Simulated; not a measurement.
# BeSe3: one candidate structure

Aim: relax BeSe3 from this start, A15 type (Pm-3n, No. 223), and see where it ends.

Method: DFT PBE, scalar-relativistic, plane waves, PAW.

## Step 1: The system as given

It takes space group Pm-3n (No. 223, cubic). The conventional cell has a = 5.627 Å, b = 5.627 Å, c = 5.627 Å, α = 90.00°, β = 90.00°, γ = 90.00°. Be (site symmetry m-3) is surrounded by 12 Se at 3.15 Å. Se (site symmetry -4m2) is surrounded by 2 Se at 2.81 Å and 4 Be at 3.15 Å.

As a file:

```cif
data_structure
_symmetry_space_group_name_H-M 'Pm-3n'
_symmetry_Int_Tables_number 223
_cell_length_a 5.6270
_cell_length_b 5.6270
_cell_length_c 5.6270
_cell_angle_alpha 90.000
_cell_angle_beta 90.000
_cell_angle_gamma 90.000
_cell_volume 178.17
loop_
_atom_site_label
_atom_site_type_symbol
_atom_site_symmetry_multiplicity
_atom_site_Wyckoff_symbol
_atom_site_fract_x
_atom_site_fract_y
_atom_site_fract_z
_atom_site_occupancy
Be1 Be 2 a 0.00000 0.00000 0.00000 1
Se1 Se 6 c 0.00000 0.50000 0.25000 1
```

## Step 2: A first look at the start

input.yaml reads:

```yaml
crystal:
  lattice:
    - [5.6270168593, 0.0, 0.0]
    - [0.0, 5.6270168593, 0.0]
    - [0.0, 0.0, 5.6270168593]
  atoms:
    - { symbol: Be, position: [0.0, 0.0, 0.0] }
    - { symbol: Be, position: [0.5, 0.5, 0.5] }
    - { symbol: Se, position: [0.0, 0.5, 0.25] }
    - { symbol: Se, position: [0.0, 0.5, 0.75] }
    - { symbol: Se, position: [0.25, 0.0, 0.5] }
    - { symbol: Se, position: [0.75, 0.0, 0.5] }
    - { symbol: Se, position: [0.5, 0.75, 0.0] }
    - { symbol: Se, position: [0.5, 0.25, 0.0] }
basis:
  ecutwfc: 420
kpoints:
  mp_grid: { grid: [4, 4, 4] }
hamiltonian:
  xc: pbe
scf:
  occupations: { method: gaussian, width: 0.1 }
  lower_state_search: "off"
output:
  forces: true
  stress: true
  eigenvalues: true
```

Launch:

```bash
$ dft run input.yaml --threads 1 --pin off --max-ram 2560MiB --backend cpu --events-out ev --progress --plain --runs-dir out
```

Log, shortened:

```text
[...]
SCF converged after 7 iterations
Free energy (F): -32993.261383 eV
[...]
E sigma→0 (E₀):  -32993.241477 eV
Entropy (-TS):   -0.039814 eV (-4.977 meV/atom)
Fermi energy:    7.404502 eV
[...]
--- Forces (eV/Å), atoms counted from 1 ---
  atom   1  Be     0.00000000     0.00000000     0.00000000
  atom   2  Be     0.00000000     0.00000000     0.00000000
  atom   3  Se     0.00000000     0.00000000    -0.00000000
  atom   4  Se     0.00000000     0.00000000    -0.00000000
  atom   5  Se     0.00000000    -0.00000000     0.00000000
  atom   6  Se     0.00000000     0.00000000     0.00000000
  atom   7  Se     0.00000000     0.00000000     0.00000000
  atom   8  Se    -0.00000000    -0.00000000     0.00000000
[...]
--- Stress (GPa, compression-positive) ---
       -8.611366      -0.000000       0.000000
       -0.000000      -8.611366       0.000000
        0.000000       0.000000      -8.611366
  P = ⅓ Tr σ = -8.6114 GPa (-86.114 kbar)
--- Band table (eV; the first three rows and the last of 10) ---
[...]
```

Run time: 12 s. Hardware: 1 thread of Intel Xeon Platinum 8259CL at 2.50GHz (Skylake/Cascade Lake), shared host; peak memory 0.49 GiB.

The probe gives pressure -8.6 GPa, largest force 0.00 eV/Å, gap on this mesh none (metal). With stress or forces this large, a rough relaxation on a coarse mesh goes ahead of the careful one.

(Part 1 of 4 ends here.)
